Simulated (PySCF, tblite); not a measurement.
**C₄H₄ClNSe+ (doublet): geometry, infrared bands and EPR parameters**

What infrared bands and EPR parameters should C₄H₄ClNSe+ (doublet) (`C[C]1[Se]N=C[C+]1Cl`) show?

The runs use tblite 0.8.0 and PySCF 2.14.0, with density-fitted response routines of our own; the level of theory stands in each step. All values are computed, except where a source is named. Atoms count from 0, in the outputs and in this text.

## 1. The starting structure

11 atoms, charge 1, multiplicity 2; geometry from: force field or distance geometry start.

Bonds of the start (Å): C0–C1 1.51, C1–Se2 1.95, Se2–N3 1.88, N3–C4 1.30, C4–C5 1.45, C5–Cl6 1.75, C5–C1 1.49, C0–H7 1.11, C0–H8 1.11, C0–H9 1.12, C4–H10 1.08.

## 2. Optimising the geometry with GFN2-xTB

What the job is given:

```
{"job": {"kind": "relax", "xc": "GFN2-xTB", "basis": "xTB"}, "charge": 1, "multiplicity": 2}
C     -1.641700     0.068300    -0.263200
C     -0.473000     0.336000     0.654300
Se     0.308900     2.086500     0.296100
N      1.917700     1.225200    -0.154200
C      1.889100    -0.066100    -0.015600
C      0.628300    -0.645200     0.418900
Cl     0.463500    -2.358100     0.733000
H     -2.083400    -0.920800    -0.042900
H     -1.327000     0.106200    -1.325300
H     -2.435900     0.839400    -0.086300
H      2.759000    -0.668800    -0.240800
```

Command:

```bash
> OMP_NUM_THREADS=1 python probes_run.py task.json out
```

One launch serves the whole session: the jobs run in the order shown.

Output:

```text
step      E/eV     max force
  0    -562.97288    3.941
  1    -563.32755    2.797
  2    -563.63514    1.467
  3    -563.70017    0.865
  4    -563.75759    0.645
  5    -563.80643    0.819
  6    -563.88534    0.908
  7    -563.93341    0.764
  8    -564.01314    0.678
  9    -564.07540    0.809
 10    -564.14566    0.797
 11    -564.19293    0.519
 12    -564.22074    0.405
 13    -564.24256    0.571
 14    -564.27995    0.588
 15    -564.30998    0.365
 16    -564.32563    0.321
 17    -564.34192    0.397
 18    -564.35569    0.412
 19    -564.36638    0.423
 20    -564.37734    0.258
 21    -564.39128    0.382
 22    -564.40201    0.411
 23    -564.41341    0.313
 24    -564.41914    0.212
 25    -564.42354    0.172
 26    -564.42679    0.170
 27    -564.42897    0.146
 28    -564.43050    0.120
 29    -564.43153    0.067
 30    -564.43198    0.051
 31    -564.43219    0.038
 32    -564.43233    0.028
 33    -564.43243    0.025
 34    -564.43249    0.018
 35    -564.43251    0.013
 36    -564.43253    0.011
 37    -564.43254    0.009
```

Along the way: (not every step is listed)

| step | energy from step 0 (eV) | largest force (eV/Å) |
| --- | --- | --- |
| 0 | 0.0000 | 3.9409 |
| 1 | -0.3547 | 2.7968 |
| 2 | -0.6623 | 1.4673 |
| 3 | -0.7273 | 0.8650 |
| 4 | -0.7847 | 0.6450 |
| 5 | -0.8335 | 0.8189 |
| 6 | -0.9125 | 0.9077 |
| 7 | -0.9605 | 0.7644 |
| 8 | -1.0403 | 0.6775 |
| 10 | -1.1728 | 0.7967 |
| 12 | -1.2479 | 0.4051 |
| 14 | -1.3071 | 0.5880 |
| 16 | -1.3528 | 0.3209 |
| 18 | -1.3828 | 0.4125 |
| 20 | -1.4045 | 0.2582 |
| 22 | -1.4291 | 0.4114 |
| 24 | -1.4463 | 0.2119 |
| 26 | -1.4539 | 0.1705 |
| 28 | -1.4576 | 0.1197 |
| 30 | -1.4591 | 0.0509 |
| 32 | -1.4594 | 0.0283 |
| 33 | -1.4595 | 0.0247 |
| 34 | -1.4596 | 0.0179 |
| 35 | -1.4596 | 0.0135 |
| 36 | -1.4597 | 0.0108 |
| 37 | -1.4597 | 0.0089 |

Distances of close pairs at the start and the end, largest changes first:

| bond | before (Å) | after (Å) | change (Å) |
| --- | --- | --- | --- |
| C1–Se2 | 1.950 | 1.841 | -0.109 |
| C1–C5 | 1.494 | 1.399 | -0.095 |
| C5–Cl6 | 1.749 | 1.675 | -0.075 |
| Se2–N3 | 1.880 | 1.826 | -0.053 |
| C0–C1 | 1.510 | 1.476 | -0.034 |
| C0–H9 | 1.121 | 1.088 | -0.033 |
| N3–C4 | 1.299 | 1.272 | -0.027 |
| C0–H7 | 1.105 | 1.088 | -0.017 |

The final coordinates are the input of the step that follows.

## 3. Harmonic vibrations with GFN2-xTB

What the job is given:

```
{"job": {"kind": "ir", "xc": "GFN2-xTB", "basis": "xTB"}, "charge": 1, "multiplicity": 2}
C     -1.766733     0.049701    -0.207493
C     -0.326752     0.329941    -0.047683
Se     0.439986     2.003263    -0.082372
N      2.081681     1.240299     0.157151
C      2.003404    -0.027595     0.230577
C      0.679752    -0.626699     0.123509
Cl     0.423394    -2.278798     0.219460
H     -2.036683    -0.884841     0.280619
H     -2.016757    -0.050583    -1.266963
H     -2.378222     0.856854     0.190844
H      2.902354    -0.608871     0.376387
```

Output:

```text
mode    cm-1     km/mol
  1     -12.4      1.46
  2     113.1      0.04
  3     199.9      0.69
  4     207.4      0.65
  5     295.1      1.12
  6     330.1      1.54
  7     347.8      3.99
  8     464.1      8.97
  9     540.0     13.56
 10     574.3     16.68
 11     647.5     40.22
 12     811.6      6.66
 13     827.2     17.87
 14     983.4     12.78
 15    1018.7     32.92
 16    1102.0     11.92
 17    1104.3     10.05
 18    1197.1      4.45
 19    1333.2    249.16
 20    1378.7     54.07
 21    1409.7     29.70
 22    1426.4     38.29
 23    1570.0     11.55
 24    2971.9     19.52
 25    3037.6     13.28
 26    3041.6      0.54
 27    3077.0     32.29
```

The strongest bands and the atoms that carry them (share of the mass-weighted mode):

| cm⁻¹ | km/mol | atoms |
| --- | --- | --- |
| 648 | 40.2 | C1 29 %, N3 14 %, C4 10 % |
| 1019 | 32.9 | C5 36 %, H9 23 %, H7 13 %, C0 13 % |
| 1333 | 249.2 | C1 51 %, C5 23 %, C0 10 % |
| 1379 | 54.1 | H8 35 %, H7 25 %, H9 23 % |
| 1410 | 29.7 | H8 45 %, H7 27 %, H9 23 % |
| 1426 | 38.3 | H9 42 %, H7 38 %, C0 11 % |
| 2972 | 19.5 | H8 91 % |
| 3077 | 32.3 | H10 92 % |

## 4. g tensor and hyperfine couplings: B3LYP/def2-TZVP-core+pcH-1

Settings changed since step 3:

```diff
@@ -1,2 +1,2 @@
-{"job": {"kind": "ir", "xc": "GFN2-xTB", "basis": "xTB"}, "charge": 1, "multiplicity": 2}
+{"job": {"kind": "epr", "basis": "pcH-1"}, "charge": 1, "multiplicity": 2}
 C     -1.766733     0.049701    -0.207493
```

Level: UKS B3LYP, def2-TZVP-core on Se, pcH-1 on C Cl H N, non-relativistic, mean-field spin-orbit, GIAO.

Output:

```text
UKS, coarse grid
  cycle   1  E = -3070.95030441  |g| = 1.52e+00
  cycle   2  E = -3070.78468485  |g| = 9.90e-01
  cycle   3  E = -3070.86680019  |g| = 6.97e-01
  cycle   4  E = -3071.04461102  |g| = 1.86e-01
  cycle   5  E = -3071.05753899  |g| = 5.97e-02
  cycle   6  E = -3071.05885180  |g| = 2.89e-02
  cycle   7  E = -3071.05928423  |g| = 1.41e-02
  cycle   8  E = -3071.05938583  |g| = 2.96e-03
  cycle   9  E = -3071.05939821  |g| = 2.16e-03
  cycle  10  E = -3071.05940666  |g| = 9.77e-04
UKS, final grid
  cycle   1  E = -3071.05942710  |g| = 9.59e-04
  cycle   2  E = -3071.05942668  |g| = 1.96e-03
  cycle   3  E = -3071.05942861  |g| = 4.35e-04
  cycle   4  E = -3071.05942887  |g| = 3.91e-04
  cycle   5  E = -3071.05942941  |g| = 2.90e-04
  cycle   6  E = -3071.05942952  |g| = 6.74e-05
  cycle   7  E = -3071.05942953  |g| = 5.65e-05
  cycle   8  E = -3071.05942953  |g| = 2.44e-05
E = -3071.05942953 Eh   <S^2> = 0.7559 (exact 0.7500)
g shifts (ppm)      1          2          3
  rmc          -228       -228       -228
  gc            -17         56         47
  oz_so         -88      16515      38692
  total        -333      16344      38511
hyperfine (MHz)  atom isotope    a_iso     a_fc   dipolar eigenvalues
    0   13C      -2.49      -2.62     -1.02      0.29      0.74
    1   13C      -7.94      -9.34     -7.36     -4.58     11.94
    2  77Se      11.22      17.79   -151.67   -141.38    293.06
    3   14N       2.63       3.71     -4.52     -3.70      8.22
    4   13C     -11.81     -11.30     -1.35     -0.37      1.71
    5   13C      34.78      33.17    -36.32    -35.35     71.68
    6  35Cl      10.65       9.52    -44.14    -39.90     84.04
    7    1H       3.79       3.80     -2.49     -0.86      3.35
    8    1H      20.56      20.53     -1.69     -1.37      3.05
    9    1H       4.99       4.90     -1.81     -0.68      2.48
   10    1H      -3.94      -3.86     -2.99     -2.20      5.18
```

Wall time 2.6 min (1 thread of Arm Neoverse V2, shared host); peak memory 1.3 GiB.

Principal g values 2.00199, 2.01866, 2.04083; g(iso) = 2.02049, against 2.00232 for a free electron.

Mean a(iso) over the nuclei that a row names, and the largest dipolar term of the row (other rows stand at the frozen geometry):

| nuclei | isotope | a(iso) (MHz) | a(iso) (G, at g = 2.0023) | largest dipolar term (MHz) |
| --- | --- | --- | --- | --- |
| C5 | 13C | 34.8 | 12.4 | 71.7 |
| C4 | 13C | -11.8 | -4.2 | 1.7 |
| Se2 | 77Se | 11.2 | 4.0 | 293.1 |
| Cl6 | 35Cl | 10.7 | 3.8 | 84.0 |
| H7, H8, H9 | 1H | 9.8 | 3.5 | 3.3 |
| C1 | 13C | -7.9 | -2.8 | 11.9 |
| H10 | 1H | -3.9 | -1.4 | 5.2 |
| N3 | 14N | 2.6 | 0.9 | 8.2 |
| C0 | 13C | -2.5 | -0.9 | -1.0 |

Mulliken spin populations:

| atom | value (e) |
| --- | --- |
| C0 | 0.00 |
| C1 | 0.03 |
| Se2 | 0.30 |
| N3 | 0.08 |
| C4 | -0.01 |
| C5 | 0.38 |
| Cl6 | 0.21 |
| H7 | 0.00 |
| H8 | 0.01 |
| H9 | 0.00 |
| H10 | 0.00 |

In first order the couplings over 0.8 MHz of 35Cl, 1H, 14N give 96 distinct lines over 25.2 G, if the averaged nuclei exchange fast; the same motion can average rows kept apart here too.

The fields below are evaluated on a grid from the run's orbitals.

ELF in a plane through or near 8 of the atoms.

Values, 10 rows by 14 columns:
```
0.00 0.00 0.00 0.00 0.00 0.00 0.00 0.00 0.00 0.00 0.00 0.00 0.00 0.00
0.00 0.00 0.00 0.00 0.00 0.06 0.54 0.51 0.06 0.00 0.00 0.00 0.00 0.00
0.00 0.00 0.00 0.24 0.09 0.27 0.60 0.82 0.47 0.00 0.00 0.00 0.00 0.00
0.00 0.00 0.16 0.91 0.90 0.74 0.65 0.24 0.13 0.11 0.55 0.04 0.00 0.00
0.00 0.00 0.01 0.26 0.70 0.60 0.35 0.61 0.64 0.80 0.90 0.23 0.00 0.00
0.00 0.00 0.67 0.99 0.20 0.88 0.36 0.75 0.81 0.31 0.41 0.03 0.00 0.00
0.00 0.00 0.76 0.99 0.24 0.26 0.82 0.37 0.06 0.96 0.84 0.03 0.00 0.00
0.00 0.00 0.00 0.00 0.26 0.89 0.66 0.75 0.54 0.01 0.05 0.00 0.00 0.00
0.00 0.00 0.00 0.00 0.25 0.71 0.75 0.69 0.30 0.00 0.00 0.00 0.00 0.00
0.00 0.00 0.00 0.00 0.00 0.02 0.02 0.01 0.00 0.00 0.00 0.00 0.00 0.00
```
The map spans 11.1 Å across and 9.8 Å up, centred on the molecule. Atoms in the plane (x, y in Å): C0 (1.8, 0.0), C1 (0.3, 0.3), Se2 (-0.4, 2.0), N3 (-2.1, 1.3), C4 (-2.0, 0.0), C5 (-0.7, -0.6), Cl6 (-0.5, -2.3), H10 (-2.9, -0.6).

On the surface of density 0.002 e/bohr³ the electrostatic potential runs from 2.50 V near N3 to 6.01 V near H9.

The spin density lies nearest to C5 30 %; Se2 27 %; Cl6 22 %; N3 9 %.

## 5. Results

| quantity | value |
| --- | --- |
| strongest single infrared mode (GFN2-xTB) | 1333 cm⁻¹, 249 km/mol |
| zero-point energy (GFN2-xTB) | 42.9 kcal/mol |
| g(iso) (B3LYP) | 2.02049 |
| ⟨S²⟩ | 0.756 (exact 0.75) |
| largest a(iso) (averaged by class) | 13C on C5, 34.8 MHz |

In words: Relaxing lowered the energy by 1.460 eV in 37 steps; the close pair that moved most is C1–Se2, from 1.950 to 1.841 Å. The lowest mode is slightly imaginary (12i cm⁻¹), a soft motion within the noise of the Hessian, so the minimum is not strictly shown. The strongest single mode, at 1333 cm⁻¹, moves mainly C1. GFN2-xTB is a fitted tight-binding method: band positions and strengths are rough. Its intensities can rank the bands wrongly. The largest spin populations lie on C5 (0.38 e), Se2 (0.30 e). The isotropic g lies 18.2 ppt above the free-electron value. The hyperfine terms hold no scalar relativity, which the heavier nuclei need. These values are for one conformer; the search (at its own cheap level) found 1 more, at 0.14 kcal/mol, and measured spectra average over such forms.
